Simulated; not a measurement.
# C₃H₁₀GeO: reading failed and doubtful runs

Aim: try 3 inputs for C₃H₁₀GeO as typed, read how each ends, and find what has to change.

Program: an electronic-structure code, Gaussian basis. Level of theory: the settings change from run to run. These are calculated values, not measurements.

## (1) The geometry

The structure was relaxed beforehand with PBE0-D4 in a triple-zeta def2 set.

SMILES `[CH3][Ge]([CH3])([CH3])[OH]`, 15 atoms, charge 0, spin multiplicity 1.

Atoms are counted from 1 here; the program's logs count them from 0.

Bond lengths: C1–Ge2 1.953 Å, C1–H6 1.092 Å, C1–H7 1.092 Å, C1–H8 1.091 Å, Ge2–C3 1.953 Å, Ge2–C4 1.942 Å, Ge2–O5 1.796 Å, C3–H9 1.092 Å, C3–H10 1.091 Å, C3–H11 1.092 Å, C4–H12 1.092 Å, C4–H13 1.091 Å, C4–H14 1.091 Å, O5–H15 0.959 Å. Angles: Ge2–C1–H6 110.8°, Ge2–C1–H7 110.6°, Ge2–C1–H8 110.1°, H6–C1–H7 108.2°, H6–C1–H8 108.5°, H7–C1–H8 108.6°, C1–Ge2–C3 110.9°, C1–Ge2–C4 112.4°, C1–Ge2–O5 108.8°, C3–Ge2–C4 112.4°, C3–Ge2–O5 108.8°, C4–Ge2–O5 103.2°, Ge2–C3–H9 110.8°, Ge2–C3–H10 110.1°, Ge2–C3–H11 110.6°, H9–C3–H10 108.5°, H9–C3–H11 108.2°, H10–C3–H11 108.6° and more.

## (2) Try 1

Input file in.yaml:

```yaml
crystal:
  periodic: [true, true, true]
  atoms:
    - {symbol: C, position_ang: [-1.853697, 0.226721, 0.075129]}
    - {symbol: Ge, position_ang: [0.081973, 0.164081, -0.176691]}
    - {symbol: C, position_ang: [1.011801, 0.351800, 1.530451]}
    - {symbol: C, position_ang: [0.649414, -1.412510, -1.158415]}
    - {symbol: O, position_ang: [0.570127, 1.515300, -1.254070]}
    - {symbol: H, position_ang: [-2.148845, 1.148337, 0.580781]}
    - {symbol: H, position_ang: [-2.189836, -0.616968, 0.681876]}
    - {symbol: H, position_ang: [-2.359398, 0.183739, -0.890734]}
    - {symbol: H, position_ang: [0.714166, 1.273677, 2.034167]}
    - {symbol: H, position_ang: [2.090643, 0.377267, 1.369445]}
    - {symbol: H, position_ang: [0.777937, -0.486982, 2.189772]}
    - {symbol: H, position_ang: [0.410631, -2.321787, -0.603635]}
    - {symbol: H, position_ang: [1.726480, -1.378936, -1.328240]}
    - {symbol: H, position_ang: [0.147039, -1.450940, -2.125973]}
    - {symbol: H, position_ang: [0.349663, 2.376501, -0.894763]}
basis:
  gaussian: {orbitals: 6-31G}
total_charge: -1
magnetization: {spin_polarized: true, initial_magnetization: 1}
hamiltonian: {xc: {name: wB97X-V}}
output: {forces: true}
```

Run with:

```
$ dft run in.yaml --threads 4 --pin off --events-out ev --progress --plain --max-ram 11315MiB
```

Log:

```text
Error: YAML parse error: error: line 2 column 3: crystal: missing field `lattice` (a structure is typed as `lattice` and `atoms`, a molecule's as `atoms` in Å alone, or read from a run's directory, `checkpoint`)
 --> <input>:2:3
  |
1 | crystal:
2 |   periodic: [true, true, true]
  |   ^ crystal: missing field `lattice` (a structure is typed as `lattice` and `atoms`, a molecule's as `atoms` in Å alone, or read from a run's directory, `checkpoint`)
3 |   atoms:
4 |     - {symbol: C, position_ang: [-1.853697, 0.226721, 0.075129]}
  |
```

It took 0.05 s on 4 threads of Arm Neoverse V2, shared host.

What is wrong: Refused before any calculation. The molecule is marked periodic without a cell. It also asks for charge -1 and multiplicity 2, another species or state than the molecule above. Cure: set periodic to false, or give a lattice, and set charge and spin to those of the species named.

## (3) Try 2

Input file in.yaml:

```yaml
crystal:
  periodic: [false, false, false]
  atoms:
    - {symbol: C, position_ang: [-1.853697, 0.226721, 0.075129]}
    - {symbol: Ge, position_ang: [0.081973, 0.164081, -0.176691]}
    - {symbol: C, position_ang: [1.011801, 0.351800, 1.530451]}
    - {symbol: C, position_ang: [0.649414, -1.412510, -1.158415]}
    - {symbol: O, position_ang: [0.570127, 1.515300, -1.254070]}
    - {symbol: H, position_ang: [-2.148845, 1.148337, 0.580781]}
    - {symbol: H, position_ang: [-2.189836, -0.616968, 0.681876]}
    - {symbol: H, position_ang: [-2.359398, 0.183739, -0.890734]}
    - {symbol: H, position_ang: [0.714166, 1.273677, 2.034167]}
    - {symbol: H, position_ang: [2.090643, 0.377267, 1.369445]}
    - {symbol: H, position_ang: [0.777937, -0.486982, 2.189772]}
    - {symbol: H, position_ang: [0.410631, -2.321787, -0.603635]}
    - {symbol: H, position_ang: [1.726480, -1.378936, -1.328240]}
    - {symbol: H, position_ang: [0.147039, -1.450940, -2.125973]}
    - {symbol: H, position_ang: [0.349663, 2.376501, -0.894763]}
basis:
  gaussian: {orbitals: def2-mTZVPP, fitting: {mean_field: cc-pVTZ-jkfit}, final_grid: {core_spheres: 8, valence_spheres: 7, degree: 23}, point_charges: [{charge: 0.50, position_ang: [5.631, -0.125, -0.076]}]}
magnetization: {spin_polarized: true, initial_magnetization: 0}
hamiltonian: {xc: {name: wB97X}}
outputs: {forces: true}
output: {forces: true}
```

The command is unchanged.

Log:

```text
Error: YAML parse error: error: line 23 column 1: unknown field `outputs`, expected one of crystal, accuracy, basis, kpoints, hamiltonian, magnetization, projection, total_charge, correlation, batch, efield, external_charges, scf, relax, neb, saddle, md, ramp, phonons, dielectric, real_time, elastic, magnetic_configurations, gw, evaluate, workflow, output, checkpoint, execution
  --> <input>:23:1
   |
21 | magnetization: {spin_polarized: true, initial_magnetization: 0}
22 | hamiltonian: {xc: {name: wB97X}}
23 | outputs: {forces: true}
   | ^ unknown field `outputs`, expected one of crystal, accuracy, basis, kpoints, hamiltonian, magnetization, projection, total_charge, correlation, batch, efield, external_charges, scf, relax, neb, saddle, md, ramp, phonons, dielectric, real_time, elastic, magnetic_configurations, gw, evaluate, workflow, output, checkpoint, execution
24 | output: {forces: true}
   |
```

Run time: 0.05 s. Hardware: 4 threads of Arm Neoverse V2, shared host.

What is wrong: The program refused the input. The input holds a key that doesn't belong there. 

## (4) Try 3

Input file in.yaml:

```yaml
crystal:
  periodic: [false, false, false]
  atoms:
    - {symbol: C, position_ang: [-1.853697, 0.226721, 0.075129]}
    - {symbol: Ge, position_ang: [0.081973, 0.164081, -0.176691]}
    - {symbol: C, position_ang: [1.011801, 0.351800, 1.530451]}
    - {symbol: D, position_ang: [0.649414, -1.412510, -1.158415]}
    - {symbol: O, position_ang: [0.570127, 1.515300, -1.254070]}
    - {symbol: H, position_ang: [-2.148845, 1.148337, 0.580781]}
    - {symbol: H, position_ang: [-2.189836, -0.616968, 0.681876]}
    - {symbol: H, position_ang: [-2.359398, 0.183739, -0.890734]}
    - {symbol: H, position_ang: [0.714166, 1.273677, 2.034167]}
    - {symbol: H, position_ang: [2.090643, 0.377267, 1.369445]}
    - {symbol: H, position_ang: [0.777937, -0.486982, 2.189772]}
    - {symbol: H, position_ang: [0.410631, -2.321787, -0.603635]}
    - {symbol: H, position_ang: [1.726480, -1.378936, -1.328240]}
    - {symbol: H, position_ang: [0.147039, -1.450940, -2.125973]}
    - {symbol: H, position_ang: [0.349663, 2.376501, -0.894763]}
basis:
  gaussian: {orbitals: 6-31G}
hamiltonian: {xc: {name: SVWN5}}
accuracy: high
scf: {lower_state_search: light}
output: {forces: true}
```

Same command.

Log:

```text
Error: YAML parse error: error: line 7 column 16: `D` is not an element symbol (H … Og, case-exact)
 --> <input>:7:16
  |
5 |     - {symbol: Ge, position_ang: [0.081973, 0.164081, -0.176691]}
6 |     - {symbol: C, position_ang: [1.011801, 0.351800, 1.530451]}
7 |     - {symbol: D, position_ang: [0.649414, -1.412510, -1.158415]}
  |                ^ `D` is not an element symbol (H … Og, case-exact)
8 |     - {symbol: O, position_ang: [0.570127, 1.515300, -1.254070]}
9 |     - {symbol: H, position_ang: [-2.148845, 1.148337, 0.580781]}
  |
```

Wall time 0.05 s (4 threads of Arm Neoverse V2, shared host).

Diagnosis: The program refused the input. An element symbol is wrong. Fix: correct the symbol.

## (5) Summary

| try | level | ended | cause | time |
| --- | --- | --- | --- | --- |
| 1 | wB97X-V/6-31G | refused | the molecule is marked periodic without a cell | 0.05 s |
| 2 | wB97X/def2-mTZVPP | refused | the input holds a key that doesn't belong there | 0.05 s |
| 3 | SVWN5/6-31G | refused | an element symbol is wrong | 0.05 s |

3 refused. A refusal costs next to no computing time.
